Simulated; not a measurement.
# TaAl2N3: a trial structure relaxed, part 3 of 3

Aim: relax a trial structure of TaAl2N3 and see where it ends.

DFT PBE, scalar-relativistic, plane waves, PAW.

### Step 6. Relaxation on the finer mesh

The end of the coarse run is made exact in the group found at a tolerance of 0.06 Å and reduced to its primitive cell.

input.yaml reads:

```yaml
crystal:
  lattice:
    - [-1.4896943897, 1.4896943897, 6.4441615596]
    - [1.4896943897, -1.4896943897, 6.4441615596]
    - [1.4896943897, 1.4896943897, -6.4441615596]
  atoms:
    - { symbol: Ta, position: [0.5, 0.5, 0.0] }
    - { symbol: Al, position: [0.8288758926, 0.8288758926, 0.0] }
    - { symbol: Al, position: [0.1711241074, 0.1711241074, 0.0] }
    - { symbol: "N", position: [0.6740334953, 0.6740334953, 0.0] }
    - { symbol: "N", position: [0.3259665047, 0.3259665047, 0.0] }
    - { symbol: "N", position: [0.0, 0.0, 0.0] }
basis:
  ecutwfc: 420
kpoints:
  mp_grid: { grid: [18, 18, 18] }
hamiltonian:
  xc: pbe
scf:
  occupations: { method: gaussian, width: 0.1 }
output:
  forces: true
  stress: true
  eigenvalues: true
  write_density: true
  write_potential: true
  elf: true
  volumetric_format: npy
relax:
  adjacent_minimum: "off"
  f_tol: 0.01
  max_steps: 80
  cell: { stress_tol: 0.05 }
```

Run with:

```console
> dft run input.yaml --threads 1 --pin off --max-ram 2560MiB --backend cpu --events-out ev --progress --plain --runs-dir out
```

The program printed:

```text
Warning: RAYON_NUM_THREADS=1 ignored (pool sized by the plan → 1); use --threads N
basis.fft_grid_basis auto: the FFT boxes are laid along the combinations [[1, -1, 0], [0, 1, 0], [1, 0, 1]] of the cell's own vectors, 4.213, 6.780 and 2.979 Å long. The dense box has 30×48×20 points. Along the cell's own vectors, as sized, it would have 48×48×48, 3.84 times as many. Of the 16 symmetry operations that the crystal satisfies within crystal.symmetry.tolerance (time reversal apart; of a slab, those that keep its plane) the dense box along the cell's own vectors carries 16, and the one as laid loses 14 of those. basis.fft_grid_basis: typed keeps the cell's own vectors: state it where this run's energies or levels are differenced outside the engine with another run's, or held beside a run that keeps those vectors. Those combinations have planes normal to reciprocal vector 3, as the cell's own vectors have. Each planar average written beside output.write_density, output.write_potential has a row for each plane of the box: 20. The volumetric files lie along those combinations, not along the cell's own vectors: a cube or XSF file states them, and fields.json those of NumPy files.
Engine: dft, aarch64-unknown-linux-gnu
Pseudopotentials: kind: paw
Pseudopotential: Ta, paw, valence charge 13, recommended cutoff 420 eV (normal), Ta.paw
Pseudopotential: Al, paw, valence charge 3, recommended cutoff 420 eV (normal), Al.paw
Pseudopotential: N, paw, valence charge 5, recommended cutoff 420 eV (normal), N.paw
Functional definition: PBE
  parameter kappa = 0.804
  parameter beta = 0.06672455060314922
  exchange = pbe_x(kappa = kappa, mu = beta*pi^2/3)
  correlation = pbe_c(beta = beta)
Crystal: 6 atoms, lattice volume = 57.203 Å³
Basis set: ecut = 420 eV, 1081 PW (Γ), FFT grids on a1−a2, a2, a1+a3, exchange–correlation on 60×96×40 points (8 copies of the dense FFT grid, shifted against one another)
Bands: 23, of which v1, the nominal top of the filled ones, is band 17 counted from 1 (16 counted from 0)
Symmetry: 16 space group operations
Space group: I4/mmm (ITA 139), of the structure as read, at distance tolerance 3.9e-5 Å
k-points: 480 of 5832
Non-local potential: Ta, projectors of the file, l = 0: 3, l = 1: 2, l = 2: 2, l = 3: 1
Non-local potential: Al, projectors of the file, l = 0: 2, l = 1: 2, l = 2: 1
Non-local potential: N, projectors of the file, l = 0: 2, l = 1: 2, l = 2: 1
PAW form: soft (Blöchl's): semilocal exchange-correlation on the pseudo side does not see the compensation charge
PAW one-centre angular grid: Ta, 590 points (default); XC on 64 Gauss nodes
PAW one-centre angular grid: Al, 110 points (default); XC on 64 Gauss nodes
PAW one-centre angular grid: N, 110 points (default); XC on 64 Gauss nodes
Initial density: superposition of atomic densities (neutral atoms: chi_scale 0, normalization atom), corrected by the library's trained network
Initial wavefunctions: pseudopotential atomic-orbital guess
Functional: x = pbe(κ = 0.804, μ = 0.2195149727645171), c = pbe(β = 0.06672455060314922)
SCF iter   1: F=—  HF=-12164.473334 eV  |F-HF|=—  |Δ(HF+E_count)|=         —  Δρ=8.50e-3  dr2=6.81e-2  ethr=1.77e-3  ⟨swp⟩=6.3  Hψ=57278  notcnv=0
preconditioner: auto → Kerker (q_TF=auto, 2.502 Å⁻¹)  [metal: Δε(μ)=0.007 eV  Ē_g=11.662 eV  σ=0.100 eV  W_gap=0.04  n_scr=12 (ndim 8)  ℏωp=25.0 eV  f_vac=0.000  D(μ)=1.07/eV (n_scr^D=2)]
SCF iter   2: F=—  HF=-12164.463870 eV  |F-HF|=—  |Δ(HF+E_count)|=   9.46e-3  Δρ=4.51e-3  dr2=2.76e-2  ethr=2.00e-4  ⟨swp⟩=1.0  Hψ=14884  notcnv=0  defer=2
SCF iter   3: F=—  HF=-12164.458757 eV  |F-HF|=—  |Δ(HF+E_count)|=   5.11e-3  Δρ=1.71e-3  dr2=5.91e-3  ethr=8.13e-5  ⟨swp⟩=1.6  Hψ=10990  notcnv=0  defer=3
SCF iter   4: F=—  HF=-12164.457430 eV  |F-HF|=—  |Δ(HF+E_count)|=   1.33e-3  Δρ=6.99e-4  dr2=9.75e-4  ethr=1.74e-5  ⟨swp⟩=2.3  Hψ=14168  notcnv=0  defer=3
SCF iter   5: F=—  HF=-12164.457157 eV  |F-HF|=—  |Δ(HF+E_count)|=   2.73e-4  Δρ=3.88e-4  dr2=6.64e-5  ethr=2.87e-6  ⟨swp⟩=2.0  Hψ=13964  notcnv=0  defer=3
SCF iter   6: F=—  HF=-12164.457040 eV  |F-HF|=—  |Δ(HF+E_count)|=   1.17e-4  Δρ=1.01e-4  dr2=7.70e-6  ethr=1.95e-7  ⟨swp⟩=2.0  Hψ=16848  notcnv=0  defer=379
SCF iter   7: F=—  HF=-12164.457039 eV  |F-HF|=—  |Δ(HF+E_count)|=   1.25e-6  Δρ=2.08e-5  dr2=2.70e-7  ethr=2.27e-8  ⟨swp⟩=2.5  Hψ=16092  notcnv=0  defer=405
SCF iter   8: F=-12164.457039 eV  HF=-12164.457039 eV  |F-HF|=2.79e-9  |Δ(HF+E_count)|=   6.04e-8  Δρ=3.68e-6  dr2=6.91e-9  ethr=2.94e-10  ⟨swp⟩=13.3  Hψ=74943  notcnv=0
SCF 1 converged in 8 iterations: F = -12164.457039 eV  dr2 = 6.91e-9
relax step   1: F+E_penalty+E_count = -12164.45703872 eV  Δ(F+E_penalty+E_count) = +0.000e0 eV  max|allowed force component| = 3.233e-2 eV/Å  Δτ_max = 0.0000 Å  P = +0.121 GPa  Ω = 57.203 Å³  (8 SCF iters, dr2 threshold 1.00e-7 eV, accepted)
Crystal: 6 atoms, lattice volume = 57.240 Å³
Initial density: handed on by an earlier stage of this run
Initial wavefunctions: those handed on with the density
iter 1 solved again at ethr=7.20e-8 eV; its pass at ethr=3.10e-3 eV (dr2=2.45e-5 eV) is discarded
SCF iter   1: F=—  HF=-12164.457333 eV  |F-HF|=—  |Δ(HF+E_count)|=         —  Δρ=2.50e-4  dr2=3.03e-5  ethr=7.20e-8  ⟨swp⟩=2.0  Hψ=61854  notcnv=0
preconditioner: auto → Kerker (q_TF=auto, 2.501 Å⁻¹)  [metal: Δε(μ)=0.005 eV  Ē_g=11.725 eV  σ=0.100 eV  W_gap=0.03  n_scr=12 (ndim 8)  ℏωp=25.0 eV  f_vac=0.000  D(μ)=1.04/eV (n_scr^D=2)]
SCF iter   2: F=—  HF=-12164.457220 eV  |F-HF|=—  |Δ(HF+E_count)|=   1.14e-4  Δρ=1.41e-4  dr2=1.09e-5  ethr=7.20e-8  ⟨swp⟩=2.0  Hψ=17047  notcnv=0
SCF iter   3: F=-12164.457215 eV  HF=-12164.457215 eV  |F-HF|=3.24e-7  |Δ(HF+E_count)|=   4.42e-6  Δρ=3.03e-5  dr2=5.24e-7  ethr=1.76e-9  ⟨swp⟩=7.5  Hψ=77903  notcnv=0
SCF 2 converged in 3 iterations: F = -12164.457215 eV  dr2 = 5.24e-7
relax step   2: F+E_penalty+E_count = -12164.45721494 eV  Δ(F+E_penalty+E_count) = -1.762e-4 eV  max|allowed force component| = 1.888e-2 eV/Å  Δτ_max = 0.0013 Å  P = -0.001 GPa  Ω = 57.240 Å³  energy of the carried Pulay correction = -1.167e-4 eV  (3 SCF iters, dr2 threshold 6.00e-7 eV, accepted)
Crystal: 6 atoms, lattice volume = 57.249 Å³
iter 1 solved again at ethr=1.63e-7 eV; its pass at ethr=3.10e-3 eV (dr2=5.56e-5 eV) is discarded
SCF iter   1: F=—  HF=-12164.457484 eV  |F-HF|=—  |Δ(HF+E_count)|=         —  Δρ=3.70e-4  dr2=7.55e-5  ethr=1.63e-7  ⟨swp⟩=2.0  Hψ=61798  notcnv=0
preconditioner: auto → Kerker (q_TF=auto, 2.501 Å⁻¹)  [metal: Δε(μ)=0.005 eV  Ē_g=11.726 eV  σ=0.100 eV  W_gap=0.03  n_scr=12 (ndim 8)  ℏωp=25.0 eV  f_vac=0.000  D(μ)=1.04/eV (n_scr^D=2)]
SCF iter   2: F=—  HF=-12164.457349 eV  |F-HF|=—  |Δ(HF+E_count)|=   1.35e-4  Δρ=2.20e-4  dr2=3.17e-5  ethr=1.63e-7  ⟨swp⟩=1.0  Hψ=11040  notcnv=0
SCF iter   3: F=—  HF=-12164.457337 eV  |F-HF|=—  |Δ(HF+E_count)|=   1.24e-5  Δρ=3.41e-5  dr2=2.12e-6  ethr=9.33e-8  ⟨swp⟩=2.4  Hψ=17327  notcnv=0
SCF iter   4: F=—  HF=-12164.457337 eV  |F-HF|=—  |Δ(HF+E_count)|=   4.20e-7  Δρ=1.91e-5  dr2=4.31e-7  ethr=6.23e-9  ⟨swp⟩=2.3  Hψ=14069  notcnv=0
SCF iter   5: F=-12164.457336 eV  HF=-12164.457336 eV  |F-HF|=4.89e-8  |Δ(HF+E_count)|=   1.25e-7  Δρ=7.37e-6  dr2=6.22e-8  ethr=1.04e-9  ⟨swp⟩=9.2  Hψ=67701  notcnv=0
SCF 3 converged in 5 iterations: F = -12164.457336 eV  dr2 = 6.22e-8
relax step   3: F+E_penalty+E_count = -12164.45733639 eV  Δ(F+E_penalty+E_count) = -1.215e-4 eV  max|allowed force component| = 4.891e-3 eV/Å  Δτ_max = 0.0017 Å  P = +0.039 GPa  Ω = 57.249 Å³  energy of the carried Pulay correction = -1.450e-4 eV  (5 SCF iters, dr2 threshold 3.54e-7 eV, accepted)
Initial wavefunctions: pseudopotential atomic-orbital guess (no wavefunctions were taken with the density)
iter 1 solved again at ethr=1.87e-8 eV; its pass at ethr=3.10e-3 eV (dr2=6.35e-6 eV) is discarded
SCF iter   1: F=—  HF=-12164.457596 eV  |F-HF|=—  |Δ(HF+E_count)|=         —  Δρ=4.54e-5  dr2=1.17e-7  ethr=1.87e-8  ⟨swp⟩=3.3  Hψ=87826  notcnv=0
SCF iter   2: F=—  HF=-12164.457481 eV  |F-HF|=—  |Δ(HF+E_count)|=   1.15e-4  Δρ=2.32e-5  dr2=3.73e-8  ethr=3.44e-10  ⟨swp⟩=2.0  Hψ=19217  notcnv=0
SCF iter   3: F=—  HF=-12164.457482 eV  |F-HF|=—  |Δ(HF+E_count)|=   7.45e-7  Δρ=4.62e-6  dr2=8.50e-9  ethr=1.10e-10  ⟨swp⟩=1.6  Hψ=13176  notcnv=0
SCF iter   4: F=—  HF=-12164.457482 eV  |F-HF|=—  |Δ(HF+E_count)|=   1.80e-8  Δρ=1.56e-6  dr2=3.12e-9  ethr=2.50e-11  ⟨swp⟩=2.1  Hψ=17111  notcnv=0
SCF iter   5: F=—  HF=-12164.457482 eV  |F-HF|=—  |Δ(HF+E_count)|=  7.26e-10  Δρ=1.44e-6  dr2=8.54e-10  ethr=9.17e-12  ⟨swp⟩=1.2  Hψ=11143  notcnv=0
SCF iter   6: F=-12164.457482 eV  HF=-12164.457482 eV  |F-HF|=2.55e-11  |Δ(HF+E_count)|=   1.90e-9  Δρ=2.84e-7  dr2=4.83e-11  ethr=1.00e-12  ⟨swp⟩=4.9  Hψ=52927  notcnv=0
SCF 4 converged in 6 iterations: F = -12164.457482 eV  dr2 = 4.83e-11
relax step   4: F+E_penalty+E_count = -12164.45748198 eV  Δ(F+E_penalty+E_count) = -1.456e-4 eV  max|allowed force component| = 4.970e-3 eV/Å  Δτ_max = 0.0000 Å  P = +0.043 GPa  Ω = 57.249 Å³  stress off target by 4.71e-2 GPa  SCF on the basis re-selected at this cell (its energy is not comparable with the rows above)  (6 SCF iters)
basis re-selected at this cell: Δ(F+E_penalty+E_count) = -1.456e-4 eV, ΔP = +0.005 GPa vs the last step (what re-selecting the basis moved, of the pressure what is left beyond the Pulay correction that the steps carried, after the strain that the cell walked since its last selection, with what the two solves' SCF thresholds leave and, on support functions, any second-order correction that the steps lacked; it is no measure of the basis error at this ecutwfc). This SCF's stress stands 4.71e-2 GPa from its target on what of the cell is left free (relax.cell.stress_tol is 5.00e-2 GPa) and its largest allowed force component is 4.97e-3 eV/Å (relax.f_tol is 1.00e-2 eV/Å): within both
SCF converged after 6 iterations
Free energy (F): -12164.457482 eV
Harris-Foulkes:  -12164.457482 eV  (|F-HF|=2.55e-11)
Internal energy: -12164.452300 eV  (E = F + TS)
E sigma→0 (E₀):  -12164.454891 eV
Entropy (-TS):   -0.005182 eV (-0.864 meV/atom)
Fermi energy:    16.455249 eV
--- Per-component energies (eV) ---
  E_band       = -23.941812
  E_kinetic    = 821.889892
  E_local      = -1482.214323  (includes V_loc(G=0)·N_el)
  E_nonlocal   = 167.969889
  E_hartree    = 573.308060
  E_xc         = -484.691926
  E_vxc        = -500.120591  (∫ρ·V_xc dr)
  E_paw        = -9713.345646  (= ΣΔE_a)
  E_vpaw       = -178.083107  (= ΣTr[D̂ρ^β])
  E_aug_tail   = 0.000471  (compensation charges beyond the density's cutoff)
  E_ewald      = -2047.368716
  E_smearing   = -0.005182  (= −TS)
  E_closure    = 0.000000  (closes the sum)
  Σ components = -12164.457482   (vs F -12164.457482, Δ=0.00e0)
--- Forces (eV/Å), atoms counted from 1 ---
  atom   1  Ta    -0.00000000     0.00000000     0.00000000
  atom   2  Al     0.00000000    -0.00000000     0.00312138
  atom   3  Al     0.00000000     0.00000000    -0.00312138
  atom   4  N      0.00000000     0.00000000     0.00496964
  atom   5  N      0.00000000     0.00000000    -0.00496964
  atom   6  N      0.00000000     0.00000000     0.00000000
  max |Σ_I F_I| component: 3.79e-17 eV/Å
--- Stress (GPa, compression-positive) ---
        0.047063       0.000000       0.000000
        0.000000       0.047063      -0.000000
        0.000000      -0.000000       0.035667
  P = ⅓ Tr σ = 0.0433 GPa (0.433 kbar)
--- Band table (eV; the first three rows and the last of 480) ---
  k-point 0: bands = ["-52.7509", "-19.4802", "-19.1639", "-19.1639", "-3.2477", "-1.6949", "-0.5620", "7.4346", "8.3399", "10.7721", "10.7721", "11.9186", "11.9186", "11.9966", "12.7817", "12.9573", "12.9573", "16.6766", "17.2803", "17.2803", "17.9973", "18.9664", "19.2541"]
  k-point 1: bands = ["-52.7488", "-19.4756", "-19.1876", "-19.1817", "-3.1610", "-1.5986", "-0.5226", "7.4719", "8.1368", "10.5634", "10.8967", "11.2255", "11.4656", "12.4711", "12.5265", "12.6852", "13.1933", "17.0024", "17.1230", "17.4690", "18.4783", "19.1630", "19.5878"]
  k-point 2: bands = ["-52.7428", "-19.4622", "-19.2529", "-19.2324", "-2.9130", "-1.3322", "-0.4100", "7.5677", "7.6971", "10.0320", "10.3652", "10.6411", "11.0692", "11.6412", "12.3543", "12.5181", "14.1941", "16.7033", "17.7291", "17.9297", "19.1212", "19.6960", "20.4698"]
  k-point 479: bands = ["-52.7509", "-19.4805", "-19.1639", "-19.1639", "-2.7226", "-2.4579", "-0.4298", "7.3731", "10.1016", "10.5862", "10.8832", "10.8832", "11.9862", "12.0900", "12.0900", "12.4601", "12.4601", "17.3495", "17.7325", "17.7325", "17.9981", "18.9118", "19.7482"]
--- Relaxed structure (3 steps of the walk, 3 accepted, 1 SCFs on fresh bases) ---
  F+E_penalty+E_count = -12164.45748198 eV   max|allowed force component| = 4.970e-3 eV/Å   (the final SCF, on the basis selected at the relaxed cell)
  cell:  # Å, volume = 57.2489 Å³
    - [-1.4885508266277292, 1.4885508266277292, 6.459214030292056]
    - [1.4885508266277292, -1.4885508266277292, 6.459214030292056]
    - [1.4885508266277292, 1.4885508266277292, -6.459214030292056]
  atoms:
    - { symbol: Ta, position: [0.5, 0.5, 4.926572122078804e-34] }
    - { symbol: Al, position: [0.8286437235239533, 0.8286437235239533, 3.4429281293941813e-34] }
    - { symbol: Al, position: [0.17135627647604673, 0.17135627647604673, 2.31960346508437e-34] }
    - { symbol: N, position: [0.6740176777792425, 0.6740176777792425, -1.1817165921977434e-35] }
    - { symbol: N, position: [0.32598232222075746, 0.32598232222075746, -8.662825487352763e-35] }
    - { symbol: N, position: [7.010235560114256e-21, 7.010235560113829e-21, -4.5484919256925134e-34] }
```

Run time: 3 min. Hardware: 1 thread of Arm Neoverse V2, shared host; peak memory 0.75 GiB.

Step by step:

```
step  E - E(step 1) (eV/cell)  largest force component (eV/Å)  pressure (GPa)  volume (Å³)
   1                   0.0000                          0.0323            0.12        57.20
   2                  -0.0002                          0.0189            0.00        57.24
   3                  -0.0003                          0.0049            0.04        57.25
   4                  -0.0004                          0.0050            0.04        57.25
```

Step 1 is the start. Step 4 repeats the geometry before it on a plane-wave basis chosen anew for that cell, so its energy need not be comparable with the rows above.

Lengths and angles in the start's conventional setting:

|  | before | after | change |
| --- | --- | --- | --- |
| a (Å) | 2.979 | 2.977 | -0.1 % |
| b (Å) | 2.979 | 2.977 | -0.1 % |
| c (Å) | 12.888 | 12.918 | +0.2 % |
| volume (Å³/atom) | 9.53 | 9.54 | +0.1 % |
| shortest distance (Å) | 1.996 | 1.998 | +0.1 % |
| space group (0.01 Å) | I4/mmm | I4/mmm | same |

The run keeps the 16 symmetry operations of the start, so it could not have lowered the symmetry.

Axes a, b and c in the maps are those of this run's conventional cell (a, b, c = 2.977, 2.977, 12.918 Å).

Density in a lattice plane of the grid's cell (edges 2.98 and 12.92 Å, at 0.000 of the third edge), which holds Ta and Al and N.

Ten even steps from '0' (0.06 e/Å³) to '9' (4.07 e/Å³):
```
310001
000000
000000
000000
100000
840004
840004
100000
730003
791019
730003
100000
840004
840004
100000
000000
000000
000000
310001
851015
```
Columns run along the first of these edges and rows up along the second, over one cell in 6 and 20 even steps from the bottom left corner. Atoms in the plane (fractional): Ta at (0.00, 0.50), Al at (0.00, 0.83), Al at (0.00, 0.17), N at (0.00, 0.67), N at (0.00, 0.33), N at (0.00, 0.00).

ELF in the same plane.

Ten even steps from ' ' (0.00) to '@' (0.82):
```
@@%%==--==%%
++--::..::--
    ::..::  
    ......  
@@##::  ::##
++@@**..**@@
++@@**..**@@
++==::..::==
##**::--::**
  %%--::--%%
##**::--::**
++==::..::==
++@@**..**@@
++@@**..**@@
@@##::  ::##
    ......  
    ::..::  
++--::..::--
@@%%==--==%%
  @@**::**@@
```
Columns run along the first of these edges and rows up along the second, over one cell in 6 and 20 even steps from the bottom left corner. Atoms in the plane (fractional): Ta at (0.00, 0.50), Al at (0.00, 0.83), Al at (0.00, 0.17), N at (0.00, 0.67), N at (0.00, 0.33), N at (0.00, 0.00).

Both are smooth fields of the valence electrons: close to the nuclei they are not physical.

Maxima of ELF outside the ion cores: 0.86 in the shell around N, 0.7 Å from N; 0.84 on the N–Al line, 0.8 Å from N.

### Step 7. Variant: xc_grid 4

input.yaml reads:

```yaml
crystal:
  lattice:
    - [-1.4885508266, 1.4885508266, 6.4592140303]
    - [1.4885508266, -1.4885508266, 6.4592140303]
    - [1.4885508266, 1.4885508266, -6.4592140303]
  atoms:
    - { symbol: Ta, position: [0.5, 0.5, 0.0] }
    - { symbol: Al, position: [0.8286437235, 0.8286437235, 0.0] }
    - { symbol: Al, position: [0.1713562765, 0.1713562765, 0.0] }
    - { symbol: "N", position: [0.6740176778, 0.6740176778, 0.0] }
    - { symbol: "N", position: [0.3259823222, 0.3259823222, 0.0] }
    - { symbol: "N", position: [0.0, 0.0, 0.0] }
basis:
  ecutwfc: 420
  xc_grid: 4
kpoints:
  mp_grid: { grid: [18, 18, 18] }
hamiltonian:
  xc: pbe
scf:
  occupations: { method: gaussian, width: 0.1 }
output:
  forces: true
  eigenvalues: true
  stress: true
```

Run with:

```console
> dft run input.yaml --threads 1 --pin off --max-ram 2560MiB --backend cpu --events-out ev --progress --plain --runs-dir out
```

The program printed (excerpt; [...] marks lines left out):

```text
Warning: RAYON_NUM_THREADS=1 ignored (pool sized by the plan → 1); use --threads N
[...]
[... 5 set-up lines as earlier in the session ...]
[...]
Crystal: 6 atoms, lattice volume = 57.249 Å³
[...]
  atom   3  Al     0.00000000     0.00000000    -0.00314080
  atom   4  N     -0.00000000    -0.00000000     0.00497129
  atom   5  N     -0.00000000     0.00000000    -0.00497129
  atom   6  N     -0.00000000     0.00000000     0.00000000
[...]
--- Stress (GPa, compression-positive) ---
        0.047081       0.000000      -0.000000
        0.000000       0.047081      -0.000000
       -0.000000       0.000000       0.035630
  P = ⅓ Tr σ = 0.0433 GPa (0.433 kbar)
--- Band table (eV; the first three rows and the last of 480) ---
[... band rows left out ...]
[...]
```

Wall time 32 s (1 thread of Arm Neoverse V2, shared host); peak memory 0.75 GiB.

```csv
run,ending,energy change,pressure (GPa),gap (eV),force (eV/Å),cycles,time
step 6,converged,0,0.0,0.00,0.00,-,3 min
variant,converged,0.0 meV/atom,0.0,0.00,0.00,8,32 s
```

Changing the numerical grids leaves the energy as it was (0.0 meV/atom).

### Step 8. Outcome

What follows sums up all 3 parts. Changes of volume or cell count from the first structure of part 1.

| quantity | value |
| --- | --- |
| symmetry at the end (tolerance 0.05 Å) | space group I4/mmm (No. 139) |
| conventional cell | a = 2.977 Å, b = 2.977 Å, c = 12.918 Å, α = 90.00°, β = 90.00°, γ = 90.00° |
| volume | 9.54 Å³/atom |
| energy over the elements (uncorrected; H, N, O, F and Cl as molecules) | -0.86 eV/atom |
| gap on the mesh | none (metal) |

In words: The space group I4/mmm (No. 139) is kept, and the volume per atom shrinks by 27.4 % from the first guess. A negative formation energy is needed for stability but isn't enough; other structures and compounds were not set against it here. No finished test with a distortion of lower symmetry is shown, so the end may be a saddle point. The runs treat Ta without spin-orbit coupling. Other magnetic orders were not searched.
